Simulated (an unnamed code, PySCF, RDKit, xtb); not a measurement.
**BSnO: from the formula to a structure**

Given the formula BSnO (odd number of electrons) and nothing else, which arrangement of the atoms is the most stable in the gas at 200 K, and what are its properties?

The funnel: GFN2-xTB relaxations, single points with a density functional, relaxations at PBE0-D4/def2-TZVP, harmonic vibrations, and a last energy at a higher level. All values are calculated.

6 further runs of the same task are left out: 6 set aside as unsound or not needed.

## Step 1: Candidates

All bonding patterns within simple valence rules are listed by program: one Lewis structure each, at most two rings and one unusual centre or charged pair. O–O, O–halogen and N–halogen bonds and N–N–N chains are not drawn. That gives 3 candidates.

```csv
label,SMILES,spin
c308,[B]1=[Sn][O]1,doublet
c550,[O][B]=[Sn],doublet
c579,[B]=[Sn]=[O],doublet
```

Candidates are built by distance geometry, with a force field where one applies, in up to four conformers (letters a to d). 2 starts with atoms placed at random are added, to find patterns that the rules miss.

## Step 2: First filter: tight binding

All 5 starts are relaxed the same way. One of them, c550a (enumerated, embedded by distance geometry and UFF), in full:

start.xyz

```xyz
3
c550a
B     -1.606967    -0.116950     2.415376
O     -2.547595     0.621998     1.672318
Sn     0.009307    -1.139158     2.859235
```

The run is started by

```console
$ xtb start.xyz --gfn 2 --opt --uhf 1
```

Output (excerpt; [...] marks lines left out):

```text
* xtb version 6.7.1
[...]
          :  # basis functions                  18          :
[...]
          :  # electrons                        13          :
[...]
          :  Hamiltonian                  GFN2-xTB          :
[...]
          :  net charge                          0          :
          :  unpaired electrons                  1          :
[...]
   *** convergence criteria satisfied after 16 iterations ***
[...]
   *** GEOMETRY OPTIMIZATION CONVERGED AFTER 10 ITERATIONS ***
[...]
   *** convergence criteria satisfied after 3 iterations ***
[...]
         ::                     SUMMARY                     ::
         :::::::::::::::::::::::::::::::::::::::::::::::::::::
         :: total energy              -7.400114372438 Eh    ::
         :: gradient norm              0.000713131241 Eh/a0 ::
         :: HOMO-LUMO gap              0.072119551494 eV    ::
         ::.................................................::
         :: SCC energy                -7.454674935805 Eh    ::
         :: -> isotropic ES            0.040125114770 Eh    ::
         :: -> anisotropic ES          0.003623734252 Eh    ::
         :: -> anisotropic XC         -0.003029511449 Eh    ::
         :: -> dispersion             -0.001444285004 Eh    ::
         :: repulsion energy           0.054560563367 Eh    ::
         :: add. restraining           0.000000000000 Eh    ::
         :: total charge              -0.000000000000 e     ::
         :::::::::::::::::::::::::::::::::::::::::::::::::::::
[...]
         7        0.8014           -0.3131909              -8.5224 (HOMO)
         8        0.1986           -0.3105405              -8.4502 (LUMO)
[...]
     #   Z          covCN         q      C6AA      α(0)
     1   5          1.708     0.294    35.697    12.591
     2   8          0.789    -0.374    21.194     6.171
     3  50          0.919     0.079   519.728    50.042
[...]
     #   Z sym  total        # sym  WBO       # sym  WBO       # sym  WBO
 ---------------------------------------------------------------------------
     1   5      3.359 --     2      2.314     3      1.046
     2   8      2.346 --     1      2.314
     3  50      1.078 --     1      1.046
 ---------------------------------------------------------------------------
[...]
molecular dipole:
                 x           y           z       tot (Debye)
 q only:        0.922      -0.629       0.406
   full:        1.211      -0.826       0.533       3.965
molecular quadrupole (traceless):
[...]
          | TOTAL ENERGY               -7.400114372438 Eh   |
          | GRADIENT NORM               0.000713131241 Eh/α |
          | HOMO-LUMO GAP               0.072119551494 eV   |
           -------------------------------------------------
[...]
```

## Step 3: What the search left

5 of the 5 relaxations converged; 3 ended on a minimum already found. 2 distinct structures remain:

```csv
label,start,SMILES after,spin,energy (kcal/mol)
c693,random and drawn,[O][B][Sn] ‡,doublet,0.0
c579a,drawn,[B]=[Sn]=[O],doublet,119.6
```

‡ marks the bonded skeleton alone, with all bonds drawn single: no Lewis structure was assigned that passes a check against the bond lengths.

GFN2-xTB has no spin polarisation, so it can't rank spin states and is rough for open shells.

## Step 4: Screening with a density functional

A choice of the minima (the low ones first, few conformers of a pattern, up to a cap) and the lowest that fell apart get a single point at r2SCAN-D4/def2-SVP on the tight-binding geometry, and one at HF/STO-3G for comparison. The first, c693:

input.yaml

```yaml
crystal:
  periodic: [false, false, false]
  atoms:
    - symbol: B
      position_ang: [-0.524608, -0.478609, -0.130906]
    - symbol: O
      position_ang: [-0.612373, -0.800622, -1.278593]
    - symbol: Sn
      position_ang: [-0.355569, 0.138881, 2.070190]
basis:
  gaussian:
    orbitals: def2-SVP
magnetization:
  spin_polarized: true
  initial_magnetization: 1
hamiltonian:
  xc: r2scan
  dispersion: d4
scf:
  lower_state_search: off
```

The run is started by

```console
$ dft run input.yaml --threads 2 --pin off --max-ram 4350MiB --events-out events.jsonl --progress --plain --runs-dir runs
```

Output (excerpt; [...] marks lines left out):

```text
Warning: RAYON_NUM_THREADS=2 ignored (pool sized by the plan → 2); use --threads N
Functional definition: r2SCAN
  name "r2SCAN"
[...]
588 factors; their error is unknown
[...]
mean field -8553.44101339 eV, -314.3331595117 hartree, gradient 8.4e-6 eV, S^2 0.754681; 0 other end points of the search recorded, 0 dependent functions left out
reference -8553.44102388 eV, -314.3331598969 hartree; 18, 17 occupied and 36, 37 virtual orbitals, 588 factors
Total energy: -8553.45442542 eV, -314.3336523945 hartree
Checks for a lower state left out: stability, starts, cluster_reference, orbital_swaps, neighbouring_geometries, increment
```

Wall time 1.4 s (2 threads of Arm Neoverse V1, shared host).

Relative energies in kcal/mol, each column from its lowest structure that stays in one piece:

```csv
label,SMILES,spin,GFN2-xTB,HF/STO-3G,r2SCAN-D4/def2-SVP
c693,[O][B][Sn] ‡,doublet,0.0,0.0,0.0
c579a,[B]=[Sn]=[O],doublet,119.6,135.7,143.3
```

‡ marks the bonded skeleton alone, with all bonds drawn single: no Lewis structure was assigned that passes a check against the bond lengths.

## Step 5: Refinement at PBE0-D4/def2-TZVP

2 candidates are relaxed at PBE0-D4/def2-TZVP (chosen among the lowest in one piece). The first, c693:

input.yaml

```yaml
crystal:
  periodic: [false, false, false]
  atoms:
    - {symbol: B, position_ang: [-0.524608, -0.478609, -0.130906]}
    - {symbol: O, position_ang: [-0.612373, -0.800622, -1.278593]}
    - {symbol: Sn, position_ang: [-0.355569, 0.138881, 2.070190]}
basis:
  gaussian: {orbitals: def2-TZVP}
magnetization: {spin_polarized: true, initial_magnetization: 1}
hamiltonian: {xc: {name: PBE0}, dispersion: d4}
relax: {f_tol: 0.003}
```

The run is started by

```console
$ dft run input.yaml --threads 2 --pin off --max-ram 4350MiB --events-out events.jsonl --progress --plain --runs-dir runs
```

Output (excerpt; [...] marks lines left out):

```text
Warning: RAYON_NUM_THREADS=2 ignored (pool sized by the plan → 2); use --threads N
[...]
Functional definition: PBE0
  name "PBE0"
[...]
781 factors; their error is unknown
[...]
mean field -8553.09460100 eV, -314.3204290910 hartree, gradient 3.3e-6 eV, S^2 0.753698; 4 other end points of the search recorded, 0 dependent functions left out
[...]
reference -8553.09462920 eV, -314.3204301272 hartree; 18, 17 occupied and 94, 95 virtual orbitals, 781 factors
relax step   1: F+E_penalty+E_count = -8553.15061850 eV  Δ(F+E_penalty+E_count) = +0.000e0 eV  max|allowed force component| = 1.038e0 eV/Å  Δτ_max = 0.0000 Å  (275 SCF iters, accepted)
[...]
relax step   3: F+E_penalty+E_count = -8553.15700453 eV  Δ(F+E_penalty+E_count) = -1.278e-4 eV  max|allowed force component| = 3.596e-3 eV/Å  Δτ_max = 0.0009 Å  (181 SCF iters, accepted)
[...]
relax step   4: F+E_penalty+E_count = -8553.15700470 eV  Δ(F+E_penalty+E_count) = -1.698e-7 eV  max|allowed force component| = 6.488e-4 eV/Å  Δτ_max = 0.0002 Å  (165 SCF iters, accepted)
781 factors; their error is unknown
[...]
mean field -8553.10106905 eV, -314.3206667873 hartree, gradient 2.5e-6 eV, S^2 0.753706; 5 other end points of the search recorded, 0 dependent functions left out
[...]
reference -8553.10109720 eV, -314.3206678220 hartree; 18, 17 occupied and 94, 95 virtual orbitals, 781 factors
Total energy: -8553.15703286 eV, -314.3227234194 hartree
Atom 0 at    -0.524158    -0.477517    -0.126954 Å, force     0.000059     0.000126     0.000459 eV/Å
Atom 1 at    -0.613048    -0.802725    -1.286130 Å, force    -0.000001     0.000055     0.000190 eV/Å
Atom 2 at    -0.355344     0.139892     2.073774 Å, force    -0.000058    -0.000181    -0.000649 eV/Å
Dipole moment:     0.064842     0.237195     0.845467 e Å
```

It took 85 s on 2 threads of Arm Neoverse V1, shared host.

Energy change by step (eV): 0.0000, -0.0063, -0.0064, -0.0064.

After the run. Bond lengths: B1–O2 1.207 Å, B1–Sn3 2.292 Å. Angles: O2–B1–Sn3 180.0°.

## Step 6: The relaxed candidates

```csv
label,spin,r2SCAN-D4/def2-SVP (kcal/mol),"PBE0-D4/def2-TZVP, relaxed (kcal/mol)",time
c693,doublet,0.0,0.0,85 s
c579a,doublet,143.3,131.9,76 s
```

c693: Bond lengths: B1–O2 1.207 Å, B1–Sn3 2.292 Å. Angles: O2–B1–Sn3 180.0°.

c579a: Bond lengths: B1–Sn3 2.443 Å, O2–Sn3 1.820 Å. Angles: B1–Sn3–O2 141.1°.

## Step 7: Are they minima? Harmonic frequencies

The lowest few in one piece go on as finalists. Harmonic vibrations at PBE0-D4/def2-TZVP test each finalist and give the zero-point energy and the thermal terms. The first, c693:

input.yaml

```yaml
basis:
  gaussian:
    orbitals: def2-TZVP
crystal:
  periodic: [false, false, false]
  atoms:
    - {symbol: B, position_ang: [0.000000, 0.000000, -0.361571]}
    - {symbol: O, position_ang: [0.000000, 0.000000, -1.568778]}
    - {symbol: Sn, position_ang: [0.000000, 0.000000, 1.930349]}
magnetization:
  spin_polarized: true
  initial_magnetization: 1
hamiltonian:
  xc: pbe0
  dispersion: d4
scf:
  lower_state_search: off
phonons: {}
```

The run is started by

```console
$ dft run input.yaml --threads 2 --pin off --max-ram 4350MiB --events-out events.jsonl --progress --plain --runs-dir runs
```

Output (excerpt; [...] marks lines left out):

```text
Warning: RAYON_NUM_THREADS=2 ignored (pool sized by the plan → 2); use --threads N
[... 2 set-up lines as earlier in the session ...]
[...]
781 factors; their error is unknown
[...]
mean field -8553.10106904 eV, -314.3206667871 hartree, gradient 7.4e-6 eV, S^2 0.753706; 0 other end points of the search recorded, 0 dependent functions left out
[...]
reference -8553.10109720 eV, -314.3206678218 hartree; 18, 17 occupied and 94, 95 virtual orbitals, 781 factors
[...]
781 factors; their error is unknown
[...]
mean field -8553.10106315 eV, -314.3206665707 hartree, gradient 2.0e-6 eV, S^2 0.753706; 0 other end points of the search recorded, 0 dependent functions left out
[...]
reference -8553.10109131 eV, -314.3206676054 hartree; 18, 17 occupied and 94, 95 virtual orbitals, 781 factors
[...]
781 factors; their error is unknown
[...]
reference -8553.10108813 eV, -314.3206674886 hartree; 18, 17 occupied and 94, 95 virtual orbitals, 781 factors
[...]
781 factors; their error is unknown
[...]
mean field -8553.10102341 eV, -314.3206651102 hartree, gradient 2.1e-6 eV, S^2 0.753706; 0 other end points of the search recorded, 0 dependent functions left out
[...]
reference -8553.10105156 eV, -314.3206661448 hartree; 18, 17 occupied and 94, 95 virtual orbitals, 781 factors
Total energy: -8553.15703286 eV, -314.3227234194 hartree
Atom 0 at     0.000000     0.000000    -0.361571 Å, force     0.000000     0.000000     0.000576 eV/Å
Atom 1 at     0.000000     0.000000    -1.568778 Å, force    -0.000000    -0.000000     0.000102 eV/Å
Atom 2 at     0.000000     0.000000     1.930349 Å, force    -0.000000    -0.000000    -0.000678 eV/Å
Dipole moment:     0.000000    -0.000000     0.880499 e Å
Vibrations: 206.11 248.32 325.10 1944.50 cm⁻¹, zero-point energy 0.168868 eV
Checks for a lower state left out: stability, starts, cluster_reference, orbital_swaps, neighbouring_geometries, increment
```

Run time: 27 s. Hardware: 2 threads of Arm Neoverse V1, shared host.

## Step 8: Zero-point energy and free-energy terms

At 200 K and 1 atm, ideal gas, rigid rotor and harmonic oscillator:

```csv
label,SMILES,spin,point group,lowest mode (cm⁻¹),zero-point (kcal/mol),G − E (kcal/mol)
c693,[O][B][Sn] ‡,doublet,C∞v,206,3.9,-6.3
c579a,[B][Sn][O] ‡,doublet,Cs,70,1.8,-9.5
```

‡ marks the bonded skeleton alone, with all bonds drawn single: no Lewis structure was assigned that passes a check against the bond lengths.

## Step 9: Energies at the top level

Each finalist gets a single point at CCSD(T)/def2-TZVPP.

c693, CCSD(T)/def2-TZVPP:

input.yaml

```yaml
crystal:
  periodic: [false, false, false]
  atoms:
    - {symbol: B, position_ang: [0.000000, 0.000000, -0.361571]}
    - {symbol: O, position_ang: [0.000000, 0.000000, -1.568778]}
    - {symbol: Sn, position_ang: [0.000000, 0.000000, 1.930349]}
basis:
  gaussian: {orbitals: def2-TZVPP}
scf: {omitted_lower_state_checks: [cluster_reference]}
correlation: {method: ccsd_t, frozen_orbitals: {B: 1, O: 1, Sn: 4}}
magnetization: {spin_polarized: true, initial_magnetization: 1}
```

The run is started by

```console
$ dft run input.yaml --threads 2 --pin off --max-ram 4350MiB --events-out events.jsonl --progress --plain --runs-dir runs
```

Output (excerpt; [...] marks lines left out):

```text
Warning: RAYON_NUM_THREADS=2 ignored (pool sized by the plan → 2); use --threads N
Functional definition: HF
  name "HF"
[...]
890 factors; integrals over basis functions are off by at most 1.2e-3 eV
[...]
mean field -8516.47965991 eV, -312.9748548246 hartree, gradient 2.5e-6 eV, S^2 0.764819; 4 other end points of the search recorded, 0 dependent functions left out
6 core orbitals not correlated: weight in the atoms' cores, before any rotation towards them, 1.000 or more for the frozen orbitals, at most 0.000 for the correlated occupied ones
reference -8516.47965991 eV, -312.9748548246 hartree; 12, 11 occupied and 94, 95 virtual orbitals, 890 factors
second order -16.29064109 eV of doubles, -0.00000000 eV of singles
cycle   1  -15.62206067 eV  change    6.7e-1 eV  update   1.2e-1
[...]
cycle  12  -16.19951516 eV  change   -8.0e-6 eV  update   6.5e-6
perturbative correction -0.63835004 eV, -0.0234589313 hartree
Total energy: -8533.31752511 eV, -313.5936349575 hartree
Checks for a lower state left out: cluster_reference
```

It took 14 s on 2 threads of Arm Neoverse V1, shared host; peak memory 0.82 GiB.

## Step 10: c579a at CCSD(T)/def2-TZVPP

input.yaml

```yaml
crystal:
  periodic: [false, false, false]
  atoms:
    - {symbol: B, position_ang: [-3.264181, 0.763398, 2.638476]}
    - {symbol: O, position_ang: [0.222237, -1.242427, 2.488677]}
    - {symbol: Sn, position_ang: [-1.115126, -0.148327, 1.916870]}
basis:
  gaussian:
    orbitals: def2-TZVPP
magnetization:
  spin_polarized: true
  initial_magnetization: 1
correlation:
  method: ccsd_t
  frozen_orbitals: {B: 1, O: 1, Sn: 4}
scf:
  omitted_lower_state_checks: [cluster_reference]
```

The run is started by

```console
$ dft run input.yaml --threads 2 --pin off --max-ram 4350MiB --events-out events.jsonl --progress --plain --runs-dir runs
```

Output (excerpt; [...] marks lines left out):

```text
Warning: RAYON_NUM_THREADS=2 ignored (pool sized by the plan → 2); use --threads N
[... 2 set-up lines as earlier in the session ...]
[...]
879 factors; integrals over basis functions are off by at most 8.1e-4 eV
[...]
mean field -8510.45826356 eV, -312.7535725900 hartree, gradient 2.5e-6 eV, S^2 1.836480; 28 other end points of the search recorded, 0 dependent functions left out
6 core orbitals not correlated: weight in the atoms' cores, before any rotation towards them, 1.000 or more for the frozen orbitals, at most 0.000 for the correlated occupied ones
reference -8510.45826356 eV, -312.7535725900 hartree; 12, 11 occupied and 94, 95 virtual orbitals, 879 factors
second order -14.73287982 eV of doubles, -0.00000000 eV of singles
cycle   1  -14.61123291 eV  change    1.2e-1 eV  update   1.7e-1
[...]
cycle  26  -16.35146515 eV  change   -8.9e-6 eV  update   1.8e-6
perturbative correction -0.86779145 eV, -0.0318907477 hartree
WARN: the results are in doubt because among natural orbitals full CI differs from the method by -0.107 eV
Total energy: -8527.67752016 eV, -313.3863685983 hartree
In doubt: among natural orbitals full CI differs from the method by -0.107 eV
Checks for a lower state left out: cluster_reference
```

Wall time 47 s (2 threads of Arm Neoverse V1, shared host); peak memory 0.8 GiB.

The reference is strongly spin-contaminated for c579a (⟨S²⟩ 1.84), so the correlated energies there are unreliable.

## Step 11: Free energies and the winner

Energies in kcal/mol from c693; G adds the thermal terms to the CCSD(T)/def2-TZVPP energy. The columns left of the relaxed level are at the tight-binding geometries.

```csv
label,SMILES,spin,GFN2-xTB,HF/STO-3G,r2SCAN-D4/def2-SVP,PBE0-D4/def2-TZVP,HF/def2-TZVPP,MP2/def2-TZVPP,CCSD(T)/def2-TZVPP,G,share at equilibrium,T1
c693,[O][B][Sn] ‡,doublet,0.0,0.0,0.0,0.0,0.0,0.0,0.0,0.0,100.0 %,0.019
c579a,[B][Sn][O] ‡,doublet,119.6,135.7,143.3,131.9,138.9,174.8,130.1,126.9,< 0.1 %,0.106
```

‡ marks the bonded skeleton alone, with all bonds drawn single: no Lewis structure was assigned that passes a check against the bond lengths.

Lowest found: c693, `[O][B][Sn]` ‡, a doublet of point group C∞v. Bond lengths: B1–O2 1.207 Å, B1–Sn3 2.292 Å. Angles: O2–B1–Sn3 180.0°.

```xyz
3

B     0.0000    0.0000   -0.3616
O     0.0000    0.0000   -1.5688
Sn    0.0000    0.0000    1.9303
```

‡ marks the bonded skeleton alone, with all bonds drawn single: no Lewis structure was assigned that passes a check against the bond lengths.

## Step 12: Density, orbitals and dipole (PBE0/def2-TZVPD)

input.yaml

```yaml
crystal:
  periodic: [false, false, false]
  atoms:
    - {symbol: B, position_ang: [0.000000, 0.000000, -0.361571]}
    - {symbol: O, position_ang: [0.000000, 0.000000, -1.568778]}
    - {symbol: Sn, position_ang: [0.000000, 0.000000, 1.930349]}
basis:
  gaussian: {orbitals: def2-TZVPD}
magnetization: {spin_polarized: true, initial_magnetization: 1}
hamiltonian: {xc: pbe0}
output: {forces: true, orbitals: {seedname: orbitals}}
```

The run is started by

```console
$ dft run input.yaml --threads 2 --pin off --max-ram 4350MiB --events-out events.jsonl --progress --plain --runs-dir runs
```

Output (excerpt; [...] marks lines left out):

```text
Warning: RAYON_NUM_THREADS=2 ignored (pool sized by the plan → 2); use --threads N
[... 2 set-up lines as earlier in the session ...]
[...]
837 factors; their error is unknown
[...]
mean field -8553.11182881 eV, -314.3210622014 hartree, gradient 3.1e-5 eV, S^2 0.753735; 2 other end points of the search recorded, 0 dependent functions left out
[...]
reference -8553.11186323 eV, -314.3210634662 hartree; 18, 17 occupied and 115, 116 virtual orbitals, 837 factors
Total energy: -8553.11186323 eV, -314.3210634662 hartree
Atom 0 at     0.000000     0.000000    -0.361571 Å, force    -0.000000    -0.000000     0.021219 eV/Å
Atom 1 at     0.000000     0.000000    -1.568778 Å, force     0.000000     0.000000    -0.027614 eV/Å
Atom 2 at     0.000000     0.000000     1.930349 Å, force     0.000000     0.000000     0.006395 eV/Å
Dipole moment:     0.000000     0.000000     0.890918 e Å
```

It took 4.5 s on 2 threads of Arm Neoverse V1, shared host.

## Step 13: Frequencies after a tight-binding relaxation (GFN2-xTB)

start.xyz

```xyz
3
c693
B      0.000000     0.000000    -0.361571
O      0.000000     0.000000    -1.568778
Sn     0.000000     0.000000     1.930349
```

The run is started by

```console
$ xtb start.xyz --gfn 2 --ohess tight --uhf 1
```

Output (excerpt; [...] marks lines left out):

```text
* xtb version 6.7.1
[...]
          :  # basis functions                  18          :
[...]
          :  # electrons                        13          :
[...]
          :  Hamiltonian                  GFN2-xTB          :
[...]
          :  net charge                          0          :
          :  unpaired electrons                  1          :
[...]
   *** convergence criteria satisfied after 13 iterations ***
[...]
   *** GEOMETRY OPTIMIZATION CONVERGED AFTER 5 ITERATIONS ***
[...]
   *** convergence criteria satisfied after 3 iterations ***
[...]
         ::                     SUMMARY                     ::
         :::::::::::::::::::::::::::::::::::::::::::::::::::::
         :: total energy              -7.400085043573 Eh    ::
         :: gradient norm              0.000037033517 Eh/a0 ::
         :: HOMO-LUMO gap              0.000000000002 eV    ::
         ::.................................................::
         :: SCC energy                -7.454505700630 Eh    ::
         :: -> isotropic ES            0.040153605303 Eh    ::
         :: -> anisotropic ES          0.003633717827 Eh    ::
         :: -> anisotropic XC         -0.002628819586 Eh    ::
         :: -> dispersion             -0.001444319305 Eh    ::
         :: repulsion energy           0.054420657056 Eh    ::
         :: add. restraining           0.000000000000 Eh    ::
         :: total charge               0.000000000000 e     ::
         :::::::::::::::::::::::::::::::::::::::::::::::::::::
[...]
         7        0.5000           -0.3119154              -8.4877 (HOMO)
         8        0.5000           -0.3119154              -8.4877 (LUMO)
[...]
     #   Z          covCN         q      C6AA      α(0)
     1   5          1.708     0.294    35.698    12.591
     2   8          0.789    -0.374    21.196     6.171
     3  50          0.919     0.080   519.709    50.041
[...]
molecular dipole:
                 x           y           z       tot (Debye)
 q only:        0.000       0.000       1.189
   full:        0.000       0.000       1.563       3.972
molecular quadrupole (traceless):
[...]
          | TOTAL ENERGY               -7.400085043573 Eh   |
          | TOTAL ENTHALPY             -7.389066526597 Eh   |
          | TOTAL FREE ENERGY          -7.419376715206 Eh   |
          | GRADIENT NORM               0.000037030034 Eh/α |
[...]
```

[end of part 1 of 2]
